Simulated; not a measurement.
# Monolayer TiO2 (1T type, a generated structure): what a tunnelling microscope would see

The task: relax monolayer TiO2 (1T type, a generated structure) and compute the vacuum tail of its states by energy, as an STM tip samples it.

Program: an electronic-structure code. Level of theory: DFT PBE+D3(BJ), scalar-relativistic, plane waves, PAW. These are calculated values, not measurements.

### Step 1. The system as given

It takes space group P-3m1 (No. 164, trigonal). Conventional cell: a = 3.049 Å, b = 3.049 Å, c = 20.586 Å, α = 90.00°, β = 90.00°, γ = 120.00°. Around Ti (site symmetry -3m) lie 6 O at 2.18 Å. Around O (site symmetry 3m) lie 3 Ti at 2.18 Å.

As a file:

```cif
data_structure
_symmetry_space_group_name_H-M 'P-3m1'
_symmetry_Int_Tables_number 164
_cell_length_a 3.0491
_cell_length_b 3.0491
_cell_length_c 20.5861
_cell_angle_alpha 90.000
_cell_angle_beta 90.000
_cell_angle_gamma 120.000
_cell_volume 165.74
loop_
_atom_site_label
_atom_site_type_symbol
_atom_site_symmetry_multiplicity
_atom_site_Wyckoff_symbol
_atom_site_fract_x
_atom_site_fract_y
_atom_site_fract_z
_atom_site_occupancy
Ti1 Ti 1 b 0.00000 0.00000 0.50000 1
O1 O 2 d 0.33333 0.66667 0.56281 1
```

Free-standing sheet.

### Step 2. Relaxing the sheet and its cell in the plane

The input, input.yaml:

```yaml
crystal:
  lattice:
    - [3.0490656, 0.0, 0.0]
    - [-1.5245328, 2.64056827, 0.0]
    - [0.0, 0.0, 20.5860985947]
  atoms:
    - { symbol: Ti, position: [0.0, 0.0, 0.5], spin: 1.0 }
    - { symbol: O, position: [0.33333333, 0.66666667, 0.5628117704] }
    - { symbol: O, position: [0.66666667, 0.33333333, 0.4371882296] }
basis:
  ecutwfc: 420.0
  fft_grid_basis: typed
kpoints:
  mp_grid: { grid: [12, 12, 1] }
hamiltonian:
  xc: pbe
  dispersion: d3bj
scf:
  occupations: { method: gaussian, width: 0.05 }
output:
  forces: true
  eigenvalues: true
  populations: true
  stress: true
efield:
  axis: 3
  dipole_correction: true
  ramp_width: 0.04
magnetization:
  spin_polarized: true
relax:
  adjacent_minimum: "off"
  f_tol: 0.02
  max_steps: 60
  cell: { fix: [c, alpha, beta], stress_tol: 0.05 }
```

On the command line:

```
$ dft run input.yaml --threads 1 --pin off --max-ram 2211MiB --backend cpu --events-out ev --progress --plain --runs-dir out
```

The log of the run:

```text
Warning: RAYON_NUM_THREADS=1 ignored (pool sized by the plan → 1); use --threads N
Engine: dft, x86_64-unknown-linux-gnu
Pseudopotentials: kind: paw
Pseudopotential: Ti, paw, valence charge 12, recommended cutoff 420 eV (normal), Ti.paw
Pseudopotential: O, paw, valence charge 6, recommended cutoff 420 eV (normal), O.paw
Functional definition: PBE
  parameter kappa = 0.804
  parameter beta = 0.06672455060314922
  exchange = pbe_x(kappa = kappa, mu = beta*pi^2/3)
  correlation = pbe_c(beta = beta)
Crystal: 3 atoms, lattice volume = 165.744 Å³
Basis set: ecut = 420 eV, 3213 PW (Γ), exchange–correlation on 48×48×288 points (8 copies of the dense FFT grid, shifted against one another)
Bands: 17, of which v1, the nominal top of the filled ones, is band 12 counted from 1 (11 counted from 0)
Symmetry: 6 space group operations
k-points: 19 of 144 (time reversal used)
Non-local potential: Ti, projectors of the file, l = 0: 3, l = 1: 2, l = 2: 3, l = 3: 1
Non-local potential: O, projectors of the file, l = 0: 2, l = 1: 2, l = 2: 1
PAW form: soft (Blöchl's): semilocal exchange-correlation on the pseudo side does not see the compensation charge
PAW one-centre angular grid: Ti, 590 points (default); XC on 64 Gauss nodes
PAW one-centre angular grid: O, 110 points (default); XC on 64 Gauss nodes
Initial density: superposition of atomic densities (neutral atoms: chi_scale 0, normalization atom)
Starting moments: Σ|m| = 1 μB on 1 of 3 sites
Initial wavefunctions: pseudopotential atomic-orbital guess
Functional: x = pbe(κ = 0.804, μ = 0.2195149727645171), c = pbe(β = 0.06672455060314922)
SCF iter   1: F=—  HF=-3639.311593 eV  |F-HF|=—  |Δ(HF+E_count)|=         —  Δρ=5.03e-2 (↑5.03e-2 ↓3.98e-2)  dr2=1.60e1  dr2_m=3.66e-1  M=0.000 μB ∫|m|=0.373 μB  β_m=0.30  ethr=3.10e-3  p=0.000 e·Å  D=5.61e-14 V/Å  ΔV_dip=-0.00 eV  dr2_dipole=9.91e-10  V_vac-E_F(+/−)=10.01/10.01 eV  ⟨swp⟩=6.4  Hψ=3635  notcnv=0
Mixer restart at iter 1: flushing history
efield: sawtooth ramp at fractional position 0.9800 (placed from the atoms, in the widest stretch of the axis that holds none; the zero of the levels goes with the place), width 0.0400; the density the first Hamiltonian is built on has a dipole p = 0.000 e·Å; the dipole correction subtracts the counter field D = 5.61e-14 V/Å, which shifts the + side's vacuum level by -0.00 eV against the − side's; the planar-averaged density in the ramp window peaks in size at 3.6e-6 e/Å³
preconditioner: auto → none  [insulator: Δε(μ)=2.822 eV  Ē_g=10.553 eV  σ=0.050 eV  W_gap=1.00  n_scr=12 (ndim 8)  ℏωp=11.5 eV  f_vac=0.721  D(μ)=0.00/eV (n_scr^D=0)  ε∞_Penn≈2.2]
SCF iter   2: F=—  HF=-3636.783158 eV  |F-HF|=—  |Δ(HF+E_count)|=    2.53e0  Δρ=2.28e-2 (↑2.28e-2 ↓2.20e-2)  dr2=2.74e0  dr2_m=1.23e-1  M=0.000 μB ∫|m|=0.586 μB  β_m=0.30  ethr=3.10e-3  p=0.000 e·Å  D=1.40e-5 V/Å  ΔV_dip=-0.00 eV  dr2_dipole=3.09e-8  V_vac-E_F(+/−)=9.43/9.43 eV  ⟨swp⟩=4.1  Hψ=2006  notcnv=0  defer=38  κ⁻¹=1.0e0(r=1)
SCF iter   3: F=—  HF=-3636.665874 eV  |F-HF|=—  |Δ(HF+E_count)|=   1.17e-1  Δρ=1.23e-2 (↑1.23e-2 ↓9.36e-3)  dr2=2.24e-1  dr2_m=9.50e-2  M=0.000 μB ∫|m|=0.471 μB  β_m=0.30  ethr=3.10e-3  p=-0.000 e·Å  D=-4.28e-5 V/Å  ΔV_dip=0.00 eV  dr2_dipole=1.03e-7  V_vac-E_F(+/−)=9.00/9.00 eV  ⟨swp⟩=2.3  Hψ=1364  notcnv=0  defer=38  κ⁻¹=3.1e-3(r=2)
SCF iter   4: F=—  HF=-3636.746544 eV  |F-HF|=—  |Δ(HF+E_count)|=         —  Δρ=9.16e-3 (↑4.22e-3 ↓9.16e-3)  dr2=6.35e-2  dr2_m=5.67e-2  M=0.000 μB ∫|m|=0.122 μB  β_m=0.30  ethr=9.33e-4  p=0.000 e·Å  D=2.82e-4 V/Å  ΔV_dip=-0.01 eV  dr2_dipole=1.09e-6  V_vac-E_F(+/−)=8.21/8.22 eV  ⟨swp⟩=2.0  Hψ=1026  notcnv=0  defer=38  κ⁻¹=3.1e-3(r=2)
SCF iter   5: F=—  HF=-3636.742400 eV  |F-HF|=—  |Δ(HF+E_count)|=   4.14e-3  Δρ=5.40e-3 (↑3.76e-3 ↓5.40e-3)  dr2=7.75e-3  dr2_m=2.98e-2  M=0.000 μB ∫|m|=0.092 μB  β_m=0.30  ethr=2.65e-4  p=-0.000 e·Å  D=-1.56e-4 V/Å  ΔV_dip=0.00 eV  dr2_dipole=3.52e-7  V_vac-E_F(+/−)=8.15/8.14 eV  ⟨swp⟩=2.5  Hψ=1016  notcnv=0  defer=39  κ⁻¹=2.4e-4(r=3)
SCF iter   6: F=—  HF=-3636.747200 eV  |F-HF|=—  |Δ(HF+E_count)|=   4.80e-3  Δρ=2.18e-3 (↑2.18e-3 ↓6.81e-4)  dr2=8.21e-3  dr2_m=1.89e-3  M=0.000 μB ∫|m|=0.034 μB  β_m=0.30  ethr=3.23e-5  p=0.001 e·Å  D=6.63e-4 V/Å  ΔV_dip=-0.01 eV  dr2_dipole=6.74e-6  V_vac-E_F(+/−)=8.12/8.13 eV  ⟨swp⟩=2.0  Hψ=1255  notcnv=0  defer=38  κ⁻¹=1.4e-5(r=4)
SCF iter   7: F=—  HF=-3636.745533 eV  |F-HF|=—  |Δ(HF+E_count)|=   1.67e-3  Δρ=9.79e-4 (↑9.79e-4 ↓6.97e-4)  dr2=4.67e-4  dr2_m=9.04e-4  M=0.000 μB ∫|m|=0.025 μB  β_m=0.30  ethr=3.23e-5  p=-0.001 e·Å  D=-5.66e-4 V/Å  ΔV_dip=0.01 eV  dr2_dipole=4.58e-6  V_vac-E_F(+/−)=8.19/8.17 eV  ⟨swp⟩=2.1  Hψ=1044  notcnv=0  defer=38  κ⁻¹=1.1e-5(r=5)
SCF iter   8: F=—  HF=-3636.745535 eV  |F-HF|=—  |Δ(HF+E_count)|=   2.82e-6  Δρ=5.01e-4 (↑2.12e-4 ↓5.01e-4)  dr2=6.53e-4  dr2_m=1.31e-4  M=0.000 μB ∫|m|=0.011 μB  β_m=0.30  ethr=1.95e-6  p=0.001 e·Å  D=1.01e-3 V/Å  ΔV_dip=-0.02 eV  dr2_dipole=1.43e-5  V_vac-E_F(+/−)=8.20/8.22 eV  ⟨swp⟩=2.5  Hψ=1318  notcnv=0  defer=38  κ⁻¹=1.1e-5(r=6)
SCF iter   9: F=—  HF=-3636.745676 eV  |F-HF|=—  |Δ(HF+E_count)|=   1.41e-4  Δρ=2.81e-4 (↑2.81e-4 ↓2.26e-4)  dr2=4.41e-4  dr2_m=2.19e-5  M=0.000 μB ∫|m|=0.003 μB  β_m=0.30  ethr=1.95e-6  p=0.000 e·Å  D=1.22e-5 V/Å  ΔV_dip=-0.00 eV  dr2_dipole=2.13e-9  V_vac-E_F(+/−)=8.21/8.21 eV  ⟨swp⟩=1.8  Hψ=783  notcnv=0  defer=38  κ⁻¹=1.9e-7(r=7)
SCF iter  10: F=—  HF=-3636.745627 eV  |F-HF|=—  |Δ(HF+E_count)|=   4.90e-5  Δρ=8.70e-5 (↑4.30e-5 ↓8.70e-5)  dr2=5.17e-6  dr2_m=3.66e-6  M=0.000 μB ∫|m|=0.002 μB  β_m=0.30  ethr=1.84e-6  p=-0.000 e·Å  D=-4.05e-5 V/Å  ΔV_dip=0.00 eV  dr2_dipole=2.69e-8  V_vac-E_F(+/−)=8.19/8.19 eV  ⟨swp⟩=2.5  Hψ=1052  notcnv=0  defer=38  κ⁻¹=2.3e-8(r=8)
SCF iter  11: F=—  HF=-3636.745635 eV  |F-HF|=—  |Δ(HF+E_count)|=   8.07e-6  Δρ=1.09e-4 (↑1.09e-4 ↓9.63e-5)  dr2=9.72e-5  dr2_m=1.24e-7  M=0.000 μB ∫|m|=0.000 μB  β_m=0.30  ethr=2.15e-8  p=0.000 e·Å  D=8.40e-6 V/Å  ΔV_dip=-0.00 eV  dr2_dipole=7.57e-10  V_vac-E_F(+/−)=8.18/8.18 eV  ⟨swp⟩=3.0  Hψ=1321  notcnv=0  defer=38  κ⁻¹=2.5e-7(r=8)
SCF iter  12: F=—  HF=-3636.745633 eV  |F-HF|=—  |Δ(HF+E_count)|=   2.67e-6  Δρ=5.85e-6 (↑5.85e-6 ↓3.58e-6)  dr2=5.11e-8  dr2_m=2.38e-8  M=0.000 μB ∫|m|=0.000 μB  β_m=0.30  ethr=2.15e-8  p=0.000 e·Å  D=6.18e-6 V/Å  ΔV_dip=-0.00 eV  dr2_dipole=6.23e-10  V_vac-E_F(+/−)=8.19/8.19 eV  ⟨swp⟩=2.6  Hψ=1186  notcnv=0  defer=38  κ⁻¹=5.5e-7(r=8)
SCF iter  13: F=—  HF=-3636.745633 eV  |F-HF|=—  |Δ(HF+E_count)|=   2.78e-8  Δρ=3.83e-6 (↑3.83e-6 ↓2.88e-6)  dr2=7.45e-8  dr2_m=6.03e-9  M=0.000 μB ∫|m|=0.000 μB  β_m=0.30  ethr=2.13e-10  p=0.000 e·Å  D=1.50e-6 V/Å  ΔV_dip=-0.00 eV  dr2_dipole=4.50e-11  V_vac-E_F(+/−)=8.19/8.19 eV  ⟨swp⟩=2.8  Hψ=1268  notcnv=0  defer=38  κ⁻¹=1.1e-7(r=8)
SCF iter  14: F=—  HF=-3636.745633 eV  |F-HF|=—  |Δ(HF+E_count)|=   2.22e-8  Δρ=1.59e-6 (↑1.59e-6 ↓1.33e-6)  dr2=4.38e-9  dr2_m=2.04e-9  M=0.000 μB ∫|m|=0.000 μB  β_m=0.30  ethr=2.13e-10  p=-0.000 e·Å  D=-1.30e-8 V/Å  ΔV_dip=0.00 eV  dr2_dipole=1.40e-17  V_vac-E_F(+/−)=8.19/8.19 eV  ⟨swp⟩=2.1  Hψ=908  notcnv=0  defer=38  κ⁻¹=1.4e-7(r=8)
SCF iter  15: F=—  HF=-3636.745633 eV  |F-HF|=—  |Δ(HF+E_count)|=   8.44e-9  Δρ=4.49e-7 (↑4.25e-7 ↓4.49e-7)  dr2=2.38e-10  dr2_m=1.61e-10  M=0.000 μB ∫|m|=0.000 μB  β_m=0.30  ethr=1.82e-11  p=0.000 e·Å  D=2.47e-8 V/Å  ΔV_dip=-0.00 eV  dr2_dipole=2.93e-15  V_vac-E_F(+/−)=8.19/8.19 eV  ⟨swp⟩=2.4  Hψ=1182  notcnv=0  defer=38  κ⁻¹=3.7e-8(r=8)
SCF iter  16: F=—  HF=-3636.745633 eV  |F-HF|=—  |Δ(HF+E_count)|=  2.09e-10  Δρ=3.27e-7 (↑2.69e-7 ↓3.27e-7)  dr2=2.74e-10  dr2_m=6.17e-11  M=0.000 μB ∫|m|=0.000 μB  β_m=0.30  ethr=1.00e-12  p=-0.000 e·Å  D=-3.47e-8 V/Å  ΔV_dip=0.00 eV  dr2_dipole=9.64e-13  V_vac-E_F(+/−)=8.19/8.19 eV  ⟨swp⟩=8.4  Hψ=2923  notcnv=0  κ⁻¹=6.3e-8(r=8)
SCF iter  17: F=-3636.745633 eV  HF=-3636.745633 eV  |F-HF|=1.32e-11  |Δ(HF+E_count)|=  4.46e-11  Δρ=8.98e-8 (↑8.98e-8 ↓7.84e-8)  dr2=1.30e-11  dr2_m=8.20e-12  M=0.000 μB ∫|m|=0.000 μB  ethr=1.00e-12  p=0.000 e·Å  D=4.90e-8 V/Å  ΔV_dip=-0.00 eV  dr2_dipole=6.37e-13  V_vac-E_F(+/−)=8.19/8.19 eV  ⟨swp⟩=2.0  Hψ=1234  notcnv=0
WARN: the starting moments were not kept: the SCF closed with an absolute magnetisation of 2.8e-6 μB, where they sum to 1 μB in size (1 site). That is at most 0.1 of that sum. Measured as dr2_m measures the in/out step, that magnetisation stands 3.5e-12 eV from none, at or under the dr2_threshold of 1.0e-7 eV: it is no larger than a step whose dr2_m would equal this threshold. The system may hold no moment; this SCF shows only that its start led to no more than that. To try another start: raise the starting moments (crystal.atoms[].spin, magnetization.per_species, magnetization.initial_magnetization, or on a non-collinear deck that types none of these the spinor_matrix: blocks that start its atoms; where the total moment is fixed, keep their sum and leave initial_magnetization as it is; typed ones take the place of any that the run laid by itself, positive ones on a crystal's lanthanoids without a Hubbard term where scf.initial_density.shell_occupations: [] is typed) or, if the notice of its spin-set hold's release reads "site moments contracting" or "site moments show no strong build", lengthen the hold (scf.mixing.spin_hold: { on: { confirm: 4 } }). Each may lead to a state that holds a moment. A second SCF, from the converged charge density, with the starting moments and any scf.initial_density.shell_occupations laid on it anew, would have followed, and was not run: the deck does not ask for one (magnetization.retry_lost_moments is false, the default). To let it run, set magnetization.retry_lost_moments: true and run the deck again, where that key's refused combinations let it; where memory then withholds it, that run's warning says so.
SCF 1 converged in 17 iterations: F = -3636.745633 eV  dr2 = 1.30e-11
relax step   1: F+E_penalty+E_count = -3636.74563275 eV  Δ(F+E_penalty+E_count) = +0.000e0 eV  max|allowed force component| = 4.871e0 eV/Å  Δτ_max = 0.0000 Å  P = -7.738 GPa  Ω = 165.744 Å³  fix = [c, alpha, beta]  reactions: c -12.177 GPa  (17 SCF iters, dr2 threshold 1.00e-7 eV, accepted)
[... from here on, the SCF cycles and remarks between the steps are left out ...]
relax step   2: F+E_penalty+E_count = -3638.26775120 eV  Δ(F+E_penalty+E_count) = -1.522e0 eV  max|allowed force component| = 2.570e0 eV/Å  Δτ_max = 0.1949 Å  P = -4.753 GPa  Ω = 164.663 Å³  energy of the carried Pulay correction = +1.033e-3 eV  fix = [c, alpha, beta]  reactions: c -5.483 GPa  (12 SCF iters, dr2 threshold 3.00e-7 eV, accepted)
relax step   3: F+E_penalty+E_count = -3638.52914958 eV  Δ(F+E_penalty+E_count) = -2.614e-1 eV  max|allowed force component| = 1.973e0 eV/Å  Δτ_max = 0.1959 Å  P = +4.443 GPa  Ω = 152.608 Å³  energy of the carried Pulay correction = +1.303e-2 eV  fix = [c, alpha, beta]  reactions: c +3.803 GPa  (14 SCF iters, dr2 threshold 3.00e-7 eV, accepted)
relax step   4: F+E_penalty+E_count = -3638.71521690 eV  Δ(F+E_penalty+E_count) = -1.861e-1 eV  max|allowed force component| = 4.793e-1 eV/Å  Δτ_max = 0.0904 Å  P = -0.698 GPa  Ω = 158.250 Å³  energy of the carried Pulay correction = +7.306e-3 eV  fix = [c, alpha, beta]  reactions: c -0.925 GPa  (14 SCF iters, dr2 threshold 3.00e-7 eV, accepted)
relax step   5: F+E_penalty+E_count = -3638.72684467 eV  Δ(F+E_penalty+E_count) = -1.163e-2 eV  max|allowed force component| = 4.742e-2 eV/Å  Δτ_max = 0.0226 Å  P = -0.082 GPa  Ω = 158.349 Å³  energy of the carried Pulay correction = +7.207e-3 eV  fix = [c, alpha, beta]  reactions: c -0.056 GPa  (10 SCF iters, dr2 threshold 3.00e-7 eV, accepted)
relax step   6: F+E_penalty+E_count = -3638.72706782 eV  Δ(F+E_penalty+E_count) = -2.232e-4 eV  max|allowed force component| = 9.338e-4 eV/Å  Δτ_max = 0.0021 Å  P = +0.011 GPa  Ω = 158.251 Å³  energy of the carried Pulay correction = +7.305e-3 eV  fix = [c, alpha, beta]  reactions: c +0.040 GPa  (9 SCF iters, dr2 threshold 1.41e-7 eV, accepted)
relax step   7: F+E_penalty+E_count = -3638.72197043 eV  Δ(F+E_penalty+E_count) = +5.097e-3 eV  max|allowed force component| = 6.397e-4 eV/Å  Δτ_max = 0.0000 Å  P = -0.056 GPa  Ω = 158.251 Å³  fix = [c, alpha, beta]  reactions: c -0.001 GPa  stress off target by 8.36e-2 GPa on what of the cell is left free  SCF on the basis re-selected at this cell (its energy is not comparable with the rows above)  (10 SCF iters)
relax step   8: F+E_penalty+E_count = -3638.72227603 eV  Δ(F+E_penalty+E_count) = -3.056e-4 eV  max|allowed force component| = 2.087e-4 eV/Å  Δτ_max = 0.0010 Å  P = -0.003 GPa  Ω = 157.998 Å³  energy of the carried Pulay correction = +2.363e-4 eV  fix = [c, alpha, beta]  reactions: c -0.002 GPa  (10 SCF iters, dr2 threshold 1.75e-8 eV, accepted)
relax step   9: F+E_penalty+E_count = -3638.72204965 eV  Δ(F+E_penalty+E_count) = +2.264e-4 eV  max|allowed force component| = 2.204e-4 eV/Å  Δτ_max = 0.0000 Å  P = -0.004 GPa  Ω = 157.998 Å³  fix = [c, alpha, beta]  reactions: c -0.002 GPa  stress off target by 5.21e-3 GPa on what of the cell is left free  SCF on the basis re-selected at this cell (its energy is not comparable with the rows above)  (8 SCF iters)
basis re-selected at this cell: Δ(F+E_penalty+E_count) = +2.264e-4 eV, ΔP = -0.002 GPa vs the last step (what re-selecting the basis moved, of the pressure what is left beyond the Pulay correction that the steps carried, after the strain that the cell walked since its last selection, with what the two solves' SCF thresholds leave and, on support functions, any second-order correction that the steps lacked; it is no measure of the basis error at this ecutwfc). This SCF's stress stands 5.21e-3 GPa from its target on what of the cell is left free (relax.cell.stress_tol is 5.00e-2 GPa) and its largest allowed force component is 2.20e-4 eV/Å (relax.f_tol is 2.00e-2 eV/Å): within both
SCF converged after 8 iterations
Stability not checked: this state was not tested for a lower state beside it, because the mixer in use, unlike msr1, does not test its closes by its own steps (another_mixer; see scf.mixing.algorithm and scf.lower_state_search)
Magnetization: 0.0000 μB (12.0000 up, 12.0000 down)
Absolute magnetization: 0.0000 μB (∫|ρ↑−ρ↓|, with the PAW one-centre terms)
Spin contamination: 0.0000 ħ² per cell (⟨S²⟩ above its minimum at these occupations)
Per-site moments (μB) at R_I (Å): [(-4.835919403961715e-9, 0.8138976938202612), (4.740072679786077e-9, 0.8138976938202612), (5.116363255071597e-9, 0.8138976995242625)]
Free energy (F): -3638.722050 eV
Harris-Foulkes:  -3638.722050 eV  (|F-HF|=5.00e-12)
Internal energy: -3638.722050 eV  (E = F + TS)
E sigma→0 (E₀):  -3638.722050 eV
Fermi energy:    -3.646405 eV
Dipole field:    D = 0.000000 V/Å  (p = 0.000000 e·Å, saw-weighted, corrected)
Work function:   Φ+ = 6.9558 eV   Φ− = 6.9558 eV
Levels:          The Fermi level and band energies are counted from a zero that moves with the ramp; work functions are not
--- Per-component energies (eV) ---
  E_band       = -519.034261
  E_kinetic    = 622.615773
  E_local      = -18739.395999  (includes V_loc(G=0)·N_el)
  E_nonlocal   = 98.358807
  E_hartree    = 9024.431576
  E_xc         = -246.206508
  E_vxc        = -311.761394  (∫ρ·V_xc dr)
  E_paw        = -1360.784503  (= ΣΔE_a)
  E_vpaw       = -237.719799  (= ΣTr[D̂ρ^β])
  E_aug_tail   = 0.005130  (compensation charges beyond the density's cutoff)
  E_efield     = 0.000000  (sawtooth field / dipole correction)
  E_vefield    = 0.000000  (∫n·V_field dr)
  E_ewald      = 6962.659039
  E_disp       = -0.405364  (pairwise vdW)
  E_smearing   = -0.000000  (= −TS)
  E_closure    = -0.000000  (closes the sum)
  Σ components = -3638.722050   (vs F -3638.722050, Δ=0.00e0)
--- Forces (eV/Å), atoms counted from 1 ---
  atom   1  Ti     0.00000000    -0.00000000    -0.00000018
  atom   2  O      0.00000000    -0.00000000     0.00022039
  atom   3  O      0.00000000     0.00000000    -0.00022034
  max |Σ_I F_I| component: 1.28e-7 eV/Å
--- Stress (GPa, compression-positive) ---
       -0.005206      -0.000000       0.000000
        0.000000      -0.005206      -0.000000
       -0.000000      -0.000000      -0.002199
  P = ⅓ Tr σ = -0.0042 GPa (-0.042 kbar)
--- Band table (eV; the first three rows and the last of 38) ---
  k-point 0 ↑: bands = ["-61.2768", "-37.5497", "-37.2652", "-37.2652", "-22.4326", "-20.6553", "-8.6761", "-8.6180", "-8.6180", "-5.6606", "-5.1761", "-5.1761", "-2.2652", "-2.2652", "-0.5527", "1.9313", "1.9313"]
  k-point 1 ↑: bands = ["-61.2718", "-37.5408", "-37.3076", "-37.2731", "-22.3401", "-20.7026", "-8.6696", "-8.5758", "-8.5460", "-5.5933", "-5.4504", "-5.3320", "-2.1669", "-2.0964", "-0.5792", "1.6813", "1.8883"]
  k-point 2 ↑: bands = ["-61.2581", "-37.5169", "-37.4210", "-37.2946", "-22.0891", "-20.8266", "-8.7491", "-8.3517", "-8.3032", "-6.3427", "-5.6716", "-5.1966", "-2.0015", "-1.7329", "-0.6681", "1.2359", "1.7930"]
  k-point 18 ↓: bands = ["-61.1922", "-37.6732", "-37.6732", "-37.3968", "-21.1074", "-21.1074", "-8.4945", "-8.4945", "-7.7705", "-6.4567", "-6.4567", "-6.0819", "-2.0375", "-0.9779", "-0.9779", "1.3578", "1.3578"]
--- Relaxed structure (7 steps of the walk, 7 accepted, 2 SCFs on fresh bases) ---
  F+E_penalty+E_count = -3638.72204965 eV   max|allowed force component| = 2.204e-4 eV/Å   (the final SCF, on the basis selected at the relaxed cell)
  cell:  # Å, volume = 157.9984 Å³
    - [2.9769669849999234, -4.561243211287356e-33, -1.0247170579848675e-80]
    - [-1.4884834924999617, 2.5781290352375024, 7.123157310704873e-81]
    - [-6.918488856711683e-80, 1.5588836408769031e-80, 20.5860985947]
  atoms:
    - { symbol: Ti, position: [4.603676541876302e-25, 1.3150377167499828e-25, 0.500000000455915] }
    - { symbol: O, position: [0.3333333333333333, 0.6666666666666666, 0.5470704460366963] }
    - { symbol: O, position: [0.6666666666666666, 0.3333333333333333, 0.45292955350738867] }
--- Löwdin populations: 3 sites ---
  site symbol       q [e]    m [muB]
     0     Ti     10.6574    -0.0000
     1      O      6.6239     0.0000
     2      O      6.6239     0.0000
  spilling = 0.003950 (of n_electrons = 24.000000)
```

Run time: 6.3 min. Hardware: 1 thread of AMD EPYC, shared host; peak memory 0.51 GiB.

Relaxation path:

```csv
step,energy from step 1 (eV/cell),largest force component (eV/Å)
1,0.0000,4.8707
2,-1.5221,2.5701
3,-1.7835,1.9732
4,-1.9696,0.4793
5,-1.9812,0.0474
6,-1.9814,0.0009
7,-1.9763,0.0006
8,-1.9766,0.0002
9,-1.9764,0.0002
```

Step 1 is the start. Steps 7, 9 each repeat the geometry before them on a plane-wave basis chosen anew, so the energy can jump there without any move.

|  | before | after | change |
| --- | --- | --- | --- |
| a (Å) | 3.049 | 2.977 | -2.4 % |
| b (Å) | 3.049 | 2.977 | -2.4 % |
| γ (°) | 120.00 | 120.00 | +0.0 % |
| thickness between outer atoms (Å) | 2.586 | 1.938 | -25.1 % |

A dipole layer in the vacuum cancels the field that periodic copies would set up if the slab's two faces differ.

This gives gap on the mesh 2.76 eV.

### Step 3. The cell for the images

Clean surface before relaxation. Layers, bottom to top:

| plane | atoms per cell | height over the lowest (Å) |
| --- | --- | --- |
| 1 | O | 0.00 |
| 2 | Ti | 0.97 |
| 3 | O | 1.94 |

(Continued in part 2 of 3.)
